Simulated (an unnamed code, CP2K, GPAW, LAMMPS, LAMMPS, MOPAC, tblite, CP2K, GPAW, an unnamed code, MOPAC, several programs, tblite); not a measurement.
**HgTe from cheap methods to r2SCAN**

Aim: run HgTe through methods of unlike cost and see what each gets.

Method: no spin polarisation, static lattice; gaps from single points on the cell relaxed beforehand with r²SCAN, in LAMMPS, MOPAC, tblite, CP2K, GPAW, the unnamed code (versions at each run).

1 further run of the same task is left out (set aside as unsound or not needed).

### 1 The starting structure

The structure is hexagonal, space group P6_3/mmc (No. 194). Conventional cell: a = 4.820 Å, b = 4.820 Å, c = 7.196 Å, α = 90.00°, β = 90.00°, γ = 120.00°. Hg (site symmetry -6m2) has 3 Te at 2.78 Å as nearest neighbours. Te (site symmetry -6m2) has 3 Hg at 2.78 Å as nearest neighbours.

Structure file:

```
CELL_PARAMETERS angstrom
4.81951 0.00000 0.00000
-2.40976 4.17382 0.00000
0.00000 0.00000 7.19621
ATOMIC_POSITIONS crystal
Hg 0.33333 0.66667 0.25000
Hg 0.66667 0.33333 0.75000
Te 0.66667 0.33333 0.25000
Te 0.33333 0.66667 0.75000
```

The structure type (flat hexagonal layers, h-BN or h-MgO type) is imposed and need not be the compound's stable one.

### 2 PM6 (semi-empirical, MOPAC 23.2.5)

The gap of PM6 and PM7 is a difference of Hartree-Fock-like orbital energies, with no screening; it often comes out too large, and it hangs on the parameters.

The input, run.mop:

```
PM6 1SCF GRADIENTS AUX(PRECISION=6) THREADS=1
crystal as a cluster of 2x2x2 conventional cells

Hg -0.000000 1 2.782547 1 1.799051 1
Hg 2.409757 1 1.391274 1 5.397154 1
Te 2.409757 1 1.391274 1 1.799051 1
Te -0.000000 1 2.782547 1 5.397154 1
Hg -0.000000 1 2.782547 1 8.995257 1
Hg 2.409757 1 1.391274 1 12.593360 1
Te 2.409757 1 1.391274 1 8.995257 1
Te -0.000000 1 2.782547 1 12.593360 1
Hg -2.409757 1 6.956368 1 1.799051 1
Hg -0.000000 1 5.565094 1 5.397154 1
Te -0.000000 1 5.565094 1 1.799051 1
Te -2.409757 1 6.956368 1 5.397154 1
Hg -2.409757 1 6.956368 1 8.995257 1
Hg -0.000000 1 5.565094 1 12.593360 1
Te -0.000000 1 5.565094 1 8.995257 1
Te -2.409757 1 6.956368 1 12.593360 1
Hg 4.819513 1 2.782547 1 1.799051 1
Hg 7.229270 1 1.391274 1 5.397154 1
Te 7.229270 1 1.391274 1 1.799051 1
Te 4.819513 1 2.782547 1 5.397154 1
Hg 4.819513 1 2.782547 1 8.995257 1
Hg 7.229270 1 1.391274 1 12.593360 1
Te 7.229270 1 1.391274 1 8.995257 1
Te 4.819513 1 2.782547 1 12.593360 1
Hg 2.409757 1 6.956368 1 1.799051 1
Hg 4.819513 1 5.565094 1 5.397154 1
Te 4.819513 1 5.565094 1 1.799051 1
Te 2.409757 1 6.956368 1 5.397154 1
Hg 2.409757 1 6.956368 1 8.995257 1
Hg 4.819513 1 5.565094 1 12.593360 1
Te 4.819513 1 5.565094 1 8.995257 1
Te 2.409757 1 6.956368 1 12.593360 1
Tv 9.639026 1 0.000000 1 0.000000 1
Tv -4.819513 1 8.347642 1 0.000000 1
Tv 0.000000 1 0.000000 1 14.392412 1
```

Launch:

```
$ mopac run.mop
```

The program printed (excerpt; [...] marks lines left out):

```text
[...]
           Empirical Formula: Hg16 Te16  =    32 atoms
[...]
     SCF FIELD WAS ACHIEVED
[...]
                                                       MOPAC v23.2.5 Linux
          FINAL HEAT OF FORMATION =        780.31972 KCAL/MOL =    3264.85769 KJ/MOL
          H.o.F. per unit cell    =         48.76998 KCAL, for 16 unit cells, unit cell = Hg1 Te1
          GRADIENT NORM           =        809.14485          =       143.03795 PER ATOM
          IONIZATION POTENTIAL    =          7.347883 EV
          HOMO LUMO ENERGIES (EV) =         -7.348 -0.325
          NO. OF FILLED LEVELS    =         64
          MOLECULAR WEIGHT        =       5251.0400         POINT GROUP:  C2h
          VOLUME OF UNIT CELL     =       1158.059 CUBIC ANGSTROMS
          DENSITY                 =          7.529 GRAMS/CC
                              A   =          9.639 ANGSTROMS
                              B   =          9.639 ANGSTROMS
                              C   =         14.392 ANGSTROMS
[...]
                             CARTESIAN COORDINATES
   1   Hg       -0.000000000     2.782547000     1.799051000
   2   Hg        2.409757000     1.391274000     5.397154000
   3   Te        2.409757000     1.391274000     1.799051000
   4   Te       -0.000000000     2.782547000     5.397154000
   5   Hg       -0.000000000     2.782547000     8.995257000
   6   Hg        2.409757000     1.391274000    12.593360000
   7   Te        2.409757000     1.391274000     8.995257000
   8   Te       -0.000000000     2.782547000    12.593360000
   9   Hg       -2.409757000     6.956368000     1.799051000
  10   Hg       -0.000000000     5.565094000     5.397154000
  11   Te       -0.000000000     5.565094000     1.799051000
  12   Te       -2.409757000     6.956368000     5.397154000
  13   Hg       -2.409757000     6.956368000     8.995257000
[...]
              NET ATOMIC CHARGES AND DIPOLE CONTRIBUTIONS
  ATOM NO.   TYPE          CHARGE      No. of ELECS.   s-Pop       p-Pop
    1         Hg           0.581942        1.4181     0.46716     0.95090
    2         Hg           0.582084        1.4179     0.46715     0.95077
    3         Te          -0.581865        6.5819     1.65479     4.92707
    4         Te          -0.582085        6.5821     1.65478     4.92731
    5         Hg           0.581898        1.4181     0.46714     0.95096
    6         Hg           0.582016        1.4180     0.46712     0.95086
    7         Te          -0.581768        6.5818     1.65479     4.92697
    8         Te          -0.581885        6.5819     1.65478     4.92710
    9         Hg           0.582259        1.4177     0.46685     0.95090
   10         Hg           0.582202        1.4178     0.46670     0.95110
   11         Te          -0.583040        6.5830     1.65470     4.92834
   12         Te          -0.582715        6.5827     1.65472     4.92800
[...]
 * JOB ENDED NORMALLY *
[...]
```

Gap 7.02 eV. The 32 atoms of the cluster fold only a few k-points onto the zone centre, so gap and energy may not be converged in the cluster's size. The energy is far off (a heat of formation of +24 kcal/mol an atom): the parameters don't suit this compound.

### 3 GFN1-xTB (tight binding, tblite 0.8.0)

The input, run.py:

```python
import json
from ase import Atoms
from ase.build import make_supercell
from ase.units import Bohr, GPa, Hartree
from tblite.interface import Calculator

atoms = Atoms(['Hg', 'Hg', 'Te', 'Te'],
              cell=[[4.819513, 0.0, -0.0], [-2.409757, 4.173821, 0.0], [-0.0, -0.0, 7.196206]],
              scaled_positions=[[0.333333, 0.666667, 0.25], [0.666667, 0.333333, 0.75], [0.666667, 0.333333, 0.25], [0.333333, 0.666667, 0.75]],
              pbc=True)
cluster = make_supercell(atoms, [[2, 0, 0], [0, 2, 0], [0, 0, 2]])
calc = Calculator('GFN1-xTB', cluster.numbers, cluster.positions / Bohr, lattice=cluster.cell[:] / Bohr, periodic=cluster.pbc)
calc.set('temperature', 0.02 / Hartree)
calc.set('max-iter', 150)
res = calc.singlepoint()
levels = res.get('orbital-energies') * Hartree
nv = round(res.get('orbital-occupations').sum() / 2)
cells = len(cluster) // len(atoms)
out = {'energy_per_cell': res.get('energy') * Hartree / cells, 'homo': levels[nv - 1], 'lumo': levels[nv],
       'stress': (-res.get('virial') * Hartree / cluster.get_volume() / GPa).tolist(), 'charges': res.get('charges')[:len(atoms)].tolist(), 'electrons': 2 * nv / cells}
json.dump(out, open('results.json', 'w'))
for key, value in out.items():
    print(key, value)
```

Launch:

```
$ python run.py
```

The program printed:

```text
------------------------------------------------------------
  cycle        total energy    energy error   density error
------------------------------------------------------------
      1     -75.45397141754  -7.5280445E+01   6.0650270E-01
      2     -75.69875755733  -2.4478614E-01   2.4409298E-01
      3     -75.71945404633  -2.0696489E-02   1.2917434E-01
      4     -75.74258649526  -2.3132449E-02   2.4127100E-02
      5     -75.74289097332  -3.0447806E-04   1.8962733E-02
      6     -75.74281221503   7.8758291E-05   1.1513937E-02
      7     -75.74329829711  -4.8608208E-04   3.3317868E-03
      8     -75.74330851847  -1.0221361E-05   2.2893899E-03
      9     -75.74332392867  -1.5410204E-05   6.2090960E-04
     10     -75.74332540574  -1.4770689E-06   3.2579312E-04
     11     -75.74332561841  -2.1266142E-07   2.1047796E-04
     12     -75.74332563164  -1.3234654E-08   1.9325181E-04
     13     -75.74332568678  -5.5140688E-08   7.6834762E-05
     14     -75.74332569681  -1.0026199E-08   1.4429311E-05
------------------------------------------------------------

energy_per_cell -257.63510928814753
homo -7.125993127357071
lumo -7.1259919650753485
stress [[11.693531410962773, -0.0004202597955008573, 1.9858749562312e-06], [-0.0004202597955009282, 11.693042147776465, -1.146545138309293e-06], [1.9858749561984307e-06, -1.146545138296475e-06, -8.825135687610024]]
charges [0.12238040028012243, 0.12238968014821205, -0.12236748360906924, -0.12237608712417003]
electrons 16.0
```

No gap; pressure 4.9 GPa. The 32 atoms of the cluster fold only a few k-points onto the zone centre, so gap and energy may not be converged in the cluster's size.

Further single points at scaled volumes (the reference cell, shape and fractional coordinates held; logs not shown):

```csv
volume (Å³/atom),"energy (meV/atom, from the lowest)"
31.85,241.0
34.02,140.9
36.19,67.6
38.36,19.4
40.53,0.0
```

The lowest point lies at the end of the range, so no fit is made.

### 4 GFN2-xTB (tight binding, tblite 0.8.0)

The input, run.py:

```python
import json
from ase import Atoms
from ase.build import make_supercell
from ase.units import Bohr, GPa, Hartree
from tblite.interface import Calculator

atoms = Atoms(['Hg', 'Hg', 'Te', 'Te'],
              cell=[[4.819513, 0.0, -0.0], [-2.409757, 4.173821, 0.0], [-0.0, -0.0, 7.196206]],
              scaled_positions=[[0.333333, 0.666667, 0.25], [0.666667, 0.333333, 0.75], [0.666667, 0.333333, 0.25], [0.333333, 0.666667, 0.75]],
              pbc=True)
cluster = make_supercell(atoms, [[2, 0, 0], [0, 2, 0], [0, 0, 2]])
calc = Calculator('GFN2-xTB', cluster.numbers, cluster.positions / Bohr, lattice=cluster.cell[:] / Bohr, periodic=cluster.pbc)
calc.set('temperature', 0.02 / Hartree)
calc.set('max-iter', 150)
res = calc.singlepoint()
levels = res.get('orbital-energies') * Hartree
nv = round(res.get('orbital-occupations').sum() / 2)
cells = len(cluster) // len(atoms)
out = {'energy_per_cell': res.get('energy') * Hartree / cells, 'homo': levels[nv - 1], 'lumo': levels[nv],
       'stress': (-res.get('virial') * Hartree / cluster.get_volume() / GPa).tolist(), 'charges': res.get('charges')[:len(atoms)].tolist(), 'electrons': 2 * nv / cells}
json.dump(out, open('results.json', 'w'))
for key, value in out.items():
    print(key, value)
```

Launch:

```
$ python run.py
```

The program printed:

```text
------------------------------------------------------------
  cycle        total energy    energy error   density error
------------------------------------------------------------
      1     -61.65730851532  -6.1780779E+01   5.1411124E-01
      2     -61.67776146680  -2.0452951E-02   6.5990208E-01
      3     -60.29768034605   1.3800811E+00   7.9623136E-01
      4     -62.00698444372  -1.7093041E+00   4.5605911E-01
      5     -62.72836073827  -7.2137629E-01   6.8094696E-02
      6     -62.76091290310  -3.2552165E-02   6.5614437E-02
      7     -61.54081465365   1.2200982E+00   1.1573007E-01
      8     -62.39060118113  -8.4978653E-01   7.9966072E-02
      9     -62.77183021055  -3.8122903E-01   1.3177516E-02
     10     -62.73931992701   3.2510284E-02   2.8254002E-02
     11     -62.76511832188  -2.5798395E-02   1.3388473E-02
     12     -62.76703042610  -1.9121042E-03   1.1989459E-02
     13     -62.76899980512  -1.9693790E-03   1.0320373E-02
     14     -62.76971543229  -7.1562717E-04   9.6355158E-03
     15     -62.76950129238   2.1413991E-04   9.3256947E-03
     16     -62.77255841697  -3.0571246E-03   6.3429598E-03
     17     -62.77297314825  -4.1473129E-04   5.7061016E-03
     18     -62.77368880095  -7.1565270E-04   4.3970461E-03
     19     -62.77378661322  -9.7812266E-05   4.1756587E-03
     20     -62.77396973468  -1.8312146E-04   3.7047429E-03
     21     -62.77403705288  -6.7318206E-05   3.5137822E-03
     22     -62.77431855505  -2.8150217E-04   2.5400268E-03
     23     -62.77437330647  -5.4751417E-05   2.3060471E-03
     24     -62.77449858660  -1.2528014E-04   1.6505417E-03
     25     -62.77451951733  -2.0930722E-05   1.5168120E-03
     26     -62.77463194560  -1.1242827E-04   3.5875905E-04
     27     -62.77463818881  -6.2432079E-06   9.1249958E-05
     28     -62.77463835147  -1.6266906E-07   7.3381886E-05
     29     -62.77463848805  -1.3657752E-07   7.9032638E-05
     30     -62.77463848561   2.4385614E-09   6.4539887E-05
     31     -62.77463849846  -1.2844282E-08   3.1613772E-05
     32     -62.77463850495  -6.4929822E-09   2.8237330E-05
     33     -62.77463851759  -1.2643007E-08   2.2327773E-05
     34     -62.77463852448  -6.8839299E-09   2.3942173E-05
     35     -62.77463851963   4.8437698E-09   2.7401263E-05
     36     -62.77463850975   9.8834647E-09   3.0619045E-05
     37     -62.77463849950   1.0249828E-08   2.1957091E-05
     38     -62.77463852803  -2.8533670E-08   8.8740536E-06
------------------------------------------------------------

energy_per_cell -213.52311519080683
homo -7.854849822845959
lumo -7.769421194621137
stress [[15.95414808183045, -0.00032404325410015936, 6.701563675850288e-07], [-0.00032404325410012347, 15.953772027691624, -3.86777599697809e-07], [6.701563675543367e-07, -3.867775996943861e-07, 0.4619451140929209]]
charges [0.10583484485709194, 0.10585494297134312, -0.10586808187276567, -0.10582469016844562]
electrons 16.0
```

Gap 0.09 eV; pressure 10.8 GPa. The 32 atoms of the cluster fold only a few k-points onto the zone centre, so gap and energy may not be converged in the cluster's size.

Further single points at scaled volumes (the reference cell, shape and fractional coordinates held; logs not shown):

```csv
volume (Å³/atom),"energy (meV/atom, from the lowest)"
31.85,625.4
34.02,381.6
36.19,205.9
38.36,83.2
40.53,0.0
```

The lowest point lies at the end of the range, so no fit is made.

### 5 PBE/DZVP (small basis, CP2K 2026.2)

A small atomic basis brings errors of its own in gap and pressure, and the grid adds noise to the pressure.

The input, run.inp:

```
&GLOBAL
 PROJECT run
 RUN_TYPE ENERGY_FORCE
 PRINT_LEVEL LOW
&END GLOBAL
&FORCE_EVAL
 METHOD QS
 STRESS_TENSOR ANALYTICAL
 &DFT
  BASIS_SET_FILE_NAME BASIS_MOLOPT
  POTENTIAL_FILE_NAME GTH_POTENTIALS
  &QS
   EXTRAPOLATION USE_GUESS
  &END QS
  &MGRID
   CUTOFF 350
   REL_CUTOFF 50
  &END MGRID
  &XC
   &XC_FUNCTIONAL PBE
   &END XC_FUNCTIONAL
  &END XC
  &KPOINTS
   SCHEME MONKHORST-PACK 5 5 5
   SYMMETRY F
   FULL_GRID F
  &END KPOINTS
  &SCF
   ADDED_MOS 10
   EPS_SCF 1e-6
   MAX_SCF 80
   &DIAGONALIZATION
   &END DIAGONALIZATION
   &MIXING
    METHOD BROYDEN_MIXING
    ALPHA 0.3
   &END MIXING
   &SMEAR
    METHOD FERMI_DIRAC
    ELECTRONIC_TEMPERATURE [K] 232
   &END SMEAR
   &PRINT
    &ITERATION_INFO
    &END ITERATION_INFO
   &END PRINT
  &END SCF
  &PRINT
   &BAND_STRUCTURE
    FILE_NAME bands.bs
    ADDED_MOS 6
    &KPOINT_SET
     UNITS B_VECTOR
     SPECIAL_POINT 0.00000000 0.00000000 0.00000000
     NPOINTS 0
    &END KPOINT_SET
    &KPOINT_SET
     UNITS B_VECTOR
     SPECIAL_POINT 0.50000000 0.00000000 0.00000000
     NPOINTS 0
    &END KPOINT_SET
    &KPOINT_SET
     UNITS B_VECTOR
     SPECIAL_POINT 0.33333333 0.33333333 0.00000000
     NPOINTS 0
    &END KPOINT_SET
    &KPOINT_SET
     UNITS B_VECTOR
     SPECIAL_POINT 0.00000000 0.00000000 0.50000000
     NPOINTS 0
    &END KPOINT_SET
    &KPOINT_SET
     UNITS B_VECTOR
     SPECIAL_POINT 0.50000000 0.00000000 0.50000000
     NPOINTS 0
    &END KPOINT_SET
    &KPOINT_SET
     UNITS B_VECTOR
     SPECIAL_POINT 0.33333333 0.33333333 0.50000000
     NPOINTS 0
    &END KPOINT_SET
    &KPOINT_SET
     UNITS B_VECTOR
     SPECIAL_POINT 0.10000000 0.00000000 0.00000000
     NPOINTS 0
    &END KPOINT_SET
    &KPOINT_SET
     UNITS B_VECTOR
     SPECIAL_POINT 0.00000000 0.00000000 0.45000000
     NPOINTS 0
    &END KPOINT_SET
    &KPOINT_SET
     UNITS B_VECTOR
     SPECIAL_POINT 0.25000000 0.00000000 0.00000000
     NPOINTS 0
    &END KPOINT_SET
    &KPOINT_SET
     UNITS B_VECTOR
     SPECIAL_POINT 0.00000000 0.25000000 0.00000000
     NPOINTS 0
    &END KPOINT_SET
    &KPOINT_SET
     UNITS B_VECTOR
     SPECIAL_POINT 0.00000000 0.00000000 0.25000000
     NPOINTS 0
    &END KPOINT_SET
    &KPOINT_SET
     UNITS B_VECTOR
     SPECIAL_POINT 0.25000000 0.25000000 0.00000000
     NPOINTS 0
    &END KPOINT_SET
    &KPOINT_SET
     UNITS B_VECTOR
     SPECIAL_POINT 0.25000000 0.00000000 0.25000000
     NPOINTS 0
    &END KPOINT_SET
    &KPOINT_SET
     UNITS B_VECTOR
     SPECIAL_POINT 0.00000000 0.25000000 0.25000000
     NPOINTS 0
    &END KPOINT_SET
    &KPOINT_SET
     UNITS B_VECTOR
     SPECIAL_POINT 0.25000000 0.25000000 0.25000000
     NPOINTS 0
    &END KPOINT_SET
   &END BAND_STRUCTURE
  &END PRINT
 &END DFT
 &SUBSYS
  &CELL
   A 4.81951316 0.00000000 0.00000000
   B -2.40975658 4.17382083 0.00000000
   C -0.00000000 0.00000000 7.19620593
  &END CELL
  &COORD
   SCALED
   Hg 0.33333333 0.66666667 0.25000000
   Hg 0.66666667 0.33333333 0.75000000
   Te 0.66666667 0.33333333 0.25000000
   Te 0.33333333 0.66666667 0.75000000
  &END COORD
  &KIND Hg
   BASIS_SET DZVP-MOLOPT-SR-GTH
   POTENTIAL GTH-PBE
  &END KIND
  &KIND Te
   BASIS_SET DZVP-MOLOPT-SR-GTH
   POTENTIAL GTH-PBE
  &END KIND
 &END SUBSYS
 &PRINT
  &STRESS_TENSOR
  &END STRESS_TENSOR
  &FORCES
  &END FORCES
 &END PRINT
&END FORCE_EVAL
```

Launch:

```
$ cp2k.psmp -i run.inp
```

The program printed (excerpt; [...] marks lines left out):

```text
[...]
 CP2K| version string:                                       CP2K version 2026.2
[...]
                             - Atoms:                                          4
[...]
                             - Spherical basis functions:                     76
[...]
 Number of electrons:                                                         36
[...]
     1 NoMix/Diag. 0.30E+00     0.92777118       -98.7767132764 -9.88E+01
[...]
    12 Broy./Diag. 0.30E+00     0.00000071       -98.5716202638  1.04E-05
  *** SCF run converged in    12 steps ***
[...]
  Overlap energy of the core charge distribution:               0.00000000684371
  Self energy of the core charge distribution:               -177.85527924379616
  Core Hamiltonian energy:                                     51.00052593704150
  Hartree energy:                                              43.78893502108949
  Exchange-correlation energy:                                -15.50567037935514
  Electronic entropic energy:                                  -0.00013160580014
  Fermi energy:                                                 0.11503685401516
  Total energy:                                               -98.57162026380796
  Total energy (extrapolated to T->0):                        -98.57155446090789
[...]
 ENERGY| Total FORCE_EVAL ( QS ) energy [hartree]            -98.571624578751710
 FORCES| Atomic forces [hartree/bohr]
 FORCES|   Atom     x               y               z               |f|
 FORCES|      1 -3.29459942E-07  2.20474721E-07  3.38518735E-05   3.38541946E-05
 FORCES|      2  3.29459948E-07 -2.20773558E-07 -3.38518694E-05   3.38541924E-05
 FORCES|      3 -5.76751196E-09 -2.46902643E-08  1.94511261E-06   1.94527786E-06
 FORCES|      4  5.76750900E-09  2.49890785E-08 -1.94511001E-06   1.94527907E-06
 FORCES| Sum     2.62317807E-15 -2.28285956E-14  6.78160680E-12
 FORCES| Total atomic force                                       6.78164573E-12
[...]
```

Run time: 16 s. Hardware: 2 threads of Arm Neoverse V1, shared host; peak memory 0.36 GiB.

No gap; pressure 2.1 GPa.

Further single points at scaled volumes (the reference cell, shape and fractional coordinates held; logs not shown):

```csv
volume (Å³/atom),"energy (meV/atom, from the lowest)"
31.85,155.9
34.02,60.8
36.19,13.2
38.36,0.0
40.53,11.1
```

A third-order Birch-Murnaghan fit gives V₀ = 38.34 Å³ an atom and B₀ = 32 GPa, with shape and fractional coordinates held. In a layered crystal such scaling stretches the stiff bonds within the layers too, so it hides the weak binding between them.

[end of part 1 of 2]
